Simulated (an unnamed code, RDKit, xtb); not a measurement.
# C7H7O+: ranking a sample of isomers, part 2 of 2

A sample of isomers of C7H7O+ (charge +1) is drawn. Aim: find which of them has the lowest free energy at 298.15 K, then its properties. The sample is small against all isomers, and the most stable one of this formula need not be in it.

xtb, the unnamed code and PySCF; isolated molecules. The steps go on from the part before.

## (10) c962a at MP2/def2-TZVPP

The input, input.yaml:

```yaml
basis:
  gaussian:
    orbitals: def2-TZVPP
crystal:
  periodic: [false, false, false]
  atoms:
    - {symbol: C, position_ang: [-2.250175, -1.013681, 1.589399]}
    - {symbol: C, position_ang: [-1.955420, 0.223667, 1.154419]}
    - {symbol: C, position_ang: [-1.390507, 0.505099, -0.140369]}
    - {symbol: C, position_ang: [-1.076966, 1.779837, -0.614171]}
    - {symbol: C, position_ang: [-0.536119, 1.917719, -1.883332]}
    - {symbol: C, position_ang: [-0.310982, 0.776612, -2.673696]}
    - {symbol: C, position_ang: [-0.642332, -0.439585, -2.143765]}
    - {symbol: O, position_ang: [-1.157904, -0.542383, -0.928352]}
    - {symbol: H, position_ang: [-2.678067, -1.164570, 2.583069]}
    - {symbol: H, position_ang: [-2.075947, -1.900341, 0.974176]}
    - {symbol: H, position_ang: [-2.136767, 1.098927, 1.782893]}
    - {symbol: H, position_ang: [-1.264968, 2.642557, 0.026466]}
    - {symbol: H, position_ang: [-0.285676, 2.909733, -2.268046]}
    - {symbol: H, position_ang: [0.112318, 0.835991, -3.677278]}
    - {symbol: H, position_ang: [-0.526346, -1.408464, -2.633348]}
total_charge: 1
correlation:
  method: mp2
  frozen_orbitals: {H: 0, C: 1, O: 1}
```

Started as:

```console
dft run input.yaml --threads 4 --pin off --max-ram 7830MiB --events-out events.jsonl --progress --plain --runs-dir runs
```

Standard output:

```text
Warning: RAYON_NUM_THREADS=4 ignored (pool sized by the plan → 4); use --threads N
Functional definition: HF
  name "HF"
  exchange = exact_x
  correlation = 0
2108 factors; integrals over basis functions are off by at most 9.1e-4 eV
mean field evaluation 1: about -9351.1101 eV, gradient 4.7e1 eV
mean field evaluation 2: about -9351.6250 eV, gradient 4.7e1 eV
mean field evaluation 4: about -9357.2798 eV, gradient 5.5e0 eV
mean field evaluation 8: about -9357.3663 eV, gradient 4.5e-1 eV
mean field -9357.36785873 eV, -343.8769261566 hartree, gradient 2.3e-6 eV, S^2 0.000000; 0 other end points of the search recorded, 0 dependent functions left out; unrestricted orbitals would lower it
mean field evaluation 16: about -9357.3306 eV, gradient 1.6e0 eV
8 core orbitals not correlated: weight in the atoms' cores, before any rotation towards them, 1.000 or more for the frozen orbitals, at most 0.000 for the correlated occupied ones
reference -9357.36785873 eV, -343.8769261566 hartree; 20, 20 occupied and 318, 318 virtual orbitals, 2108 factors
second order -35.43117350 eV of doubles, -0.00000000 eV of singles
Total energy: -9392.79903223 eV, -345.1789977667 hartree
```

Run time: 17 s. Hardware: 4 threads of Arm Neoverse N1, shared host; peak memory 1.3 GiB.

## (11) c095a at CCSD(T)/def2-SVP

The input, input.yaml:

```yaml
crystal:
  periodic: [false, false, false]
  atoms:
    - symbol: C
      position_ang: [-0.658602, -0.151180, 2.808934]
    - symbol: C
      position_ang: [-1.971628, 0.064283, 2.488837]
    - symbol: C
      position_ang: [-1.988998, 0.145230, 1.077852]
    - symbol: C
      position_ang: [-2.251692, -0.323047, -1.028747]
    - symbol: C
      position_ang: [-0.923566, -0.213699, -0.909715]
    - symbol: C
      position_ang: [-0.653278, 0.269736, 0.479833]
    - symbol: C
      position_ang: [0.246024, -0.248791, 1.621406]
    - symbol: O
      position_ang: [-2.902914, -0.100143, 0.208948]
    - symbol: H
      position_ang: [-0.293433, -0.281296, 3.832465]
    - symbol: H
      position_ang: [-2.830778, 0.074614, 3.159005]
    - symbol: H
      position_ang: [-2.926248, -0.545728, -1.852625]
    - symbol: H
      position_ang: [-0.204727, -0.308534, -1.722548]
    - symbol: H
      position_ang: [-0.444468, 1.360508, 0.390987]
    - symbol: H
      position_ang: [1.196738, 0.287179, 1.758497]
    - symbol: H
      position_ang: [0.501334, -1.310016, 1.452153]
basis:
  gaussian:
    orbitals: def2-SVP
total_charge: 1
correlation:
  method: ccsd_t
  frozen_orbitals: {H: 0, C: 1, O: 1}
```

Started as:

```console
dft run input.yaml --threads 4 --pin off --max-ram 7830MiB --events-out events.jsonl --progress --plain --runs-dir runs
```

Standard output (excerpt; [...] marks lines left out):

```text
Warning: RAYON_NUM_THREADS=4 ignored (pool sized by the plan → 4); use --threads N
[... 2 set-up lines as earlier in the session ...]
[...]
1517 factors; integrals over basis functions are off by at most 1.4e-3 eV
[...]
mean field -9345.93470762 eV, -343.4567656030 hartree, gradient 2.5e-6 eV, S^2 0.000000; 0 other end points of the search recorded, 0 dependent functions left out; unrestricted orbitals would lower it
8 core orbitals not correlated: weight in the atoms' cores, before any rotation towards them, 1.000 or more for the frozen orbitals, at most 0.000 for the correlated occupied ones
reference -9345.93470762 eV, -343.4567656030 hartree; 20, 20 occupied and 119, 119 virtual orbitals, 1517 factors
second order -29.22995138 eV of doubles, -0.00000000 eV of singles
cycle   1  -29.65979521 eV  change   -4.3e-1 eV  update   1.4e-1
[...]
cycle  11  -30.71294819 eV  change    3.1e-5 eV  update   2.3e-5
perturbative correction -1.27673669 eV, -0.0469192080 hartree
Total energy: -9377.92439251 eV, -344.6323648392 hartree
```

Wall time 61 s (4 threads of Arm Neoverse N1, shared host); peak memory 1.4 GiB.

For c962a, c095a the log finds that unrestricted Hartree-Fock orbitals lie lower, a sign to watch the closed-shell reference there.

## (12) Putting it together

Energies in kcal/mol from c962a; G adds the thermal terms to the CCSD(T)/def2-SVP + MP2/def2-TZVPP - MP2/def2-SVP energy. The columns left of the relaxed level are at the tight-binding geometries.

| label | SMILES | spin | r2SCAN-D4/def2-SVP | PBE0-D3(BJ)/def2-SVP | HF/def2-SVP | MP2/def2-SVP | CCSD(T)/def2-SVP + MP2/def2-TZVPP - MP2/def2-SVP | G | share at equilibrium | T1 |
| --- | --- | --- | --- | --- | --- | --- | --- | --- | --- | --- |
| c962a | C=Cc1cccc[o+]1 | singlet | 0.0 | 0.0 | 0.0 | 0.0 | 0.0 | 0.0 | 100.0 % | 0.017 |
| c095a | C1=C[C+]2OC=C[C@@H]2C1 | singlet | 17.7 | 14.0 | 21.0 | 17.3 | 15.2 | 16.7 | < 0.1 % | 0.018 |
| c962at | C=Cc1cccc[o+]1 | triplet | 57.8 | 52.7 | 44.1 | 66.9 | 60.9 | 57.8 | < 0.1 % | 0.026 |

Lowest found: c962a, `C=Cc1cccc[o+]1`, a singlet. Bond lengths: C1–C2 1.344 Å, C2–C3 1.440 Å, C3–C4 1.396 Å, C4–C5 1.386 Å, C5–C6 1.406 Å, C6–C7 1.367 Å, C3–O8 1.331 Å, C7–O8 1.324 Å, C1–H9 1.092 Å, C1–H10 1.093 Å, C2–H11 1.093 Å, C4–H12 1.091 Å, C5–H13 1.093 Å, C6–H14 1.091 Å, C7–H15 1.092 Å. Some angles: C1–C2–C3 123.8°, C2–C3–C4 124.9°, C2–C3–O8 116.5°, C4–C3–O8 118.6°, C3–C4–C5 119.3°, C4–C5–C6 119.8°, C5–C6–C7 117.7°, C6–C7–O8 121.3°, C3–O8–C7 123.4°, C1–C2–H11 121.0°.

```xyz
15

C    -2.2502   -1.0137    1.5894
C    -1.9554    0.2237    1.1544
C    -1.3905    0.5051   -0.1404
C    -1.0770    1.7798   -0.6142
C    -0.5361    1.9177   -1.8833
C    -0.3110    0.7766   -2.6737
C    -0.6423   -0.4396   -2.1438
O    -1.1579   -0.5424   -0.9284
H    -2.6781   -1.1646    2.5831
H    -2.0759   -1.9003    0.9742
H    -2.1368    1.0989    1.7829
H    -1.2650    2.6426    0.0265
H    -0.2857    2.9097   -2.2680
H     0.1123    0.8360   -3.6773
H    -0.5263   -1.4085   -2.6333
```

## (13) Outcome

What follows sums up all 2 parts.

| quantity | value |
| --- | --- |
| lowest structure found | C=Cc1cccc[o+]1, singlet |
| next finalist | C1=C[C+]2OC=C[C@@H]2C1, singlet, 16.7 kcal/mol higher in G |
| share at equilibrium, among the finalists | 100.0 % |
| funnel | 26 starts, 25 minima at GFN2-xTB, 6 screening runs, 3 relaxed, 3 ranked |

What this shows: `C=Cc1cccc[o+]1` comes out lowest. Among the finalists first place is clear (16.7 kcal/mol); structures outside the list aren't covered. r2SCAN-D4/def2-SVP, PBE0-D3(BJ)/def2-SVP, HF/def2-SVP and MP2/def2-SVP already put its bonding pattern lowest among the structures in one piece. Lowest found is not proven lowest: the search is finite, and each finalist counts with one conformer. Only 12 drawn patterns were tried, so whole families of isomers are missing, and the result ranks this sample alone.
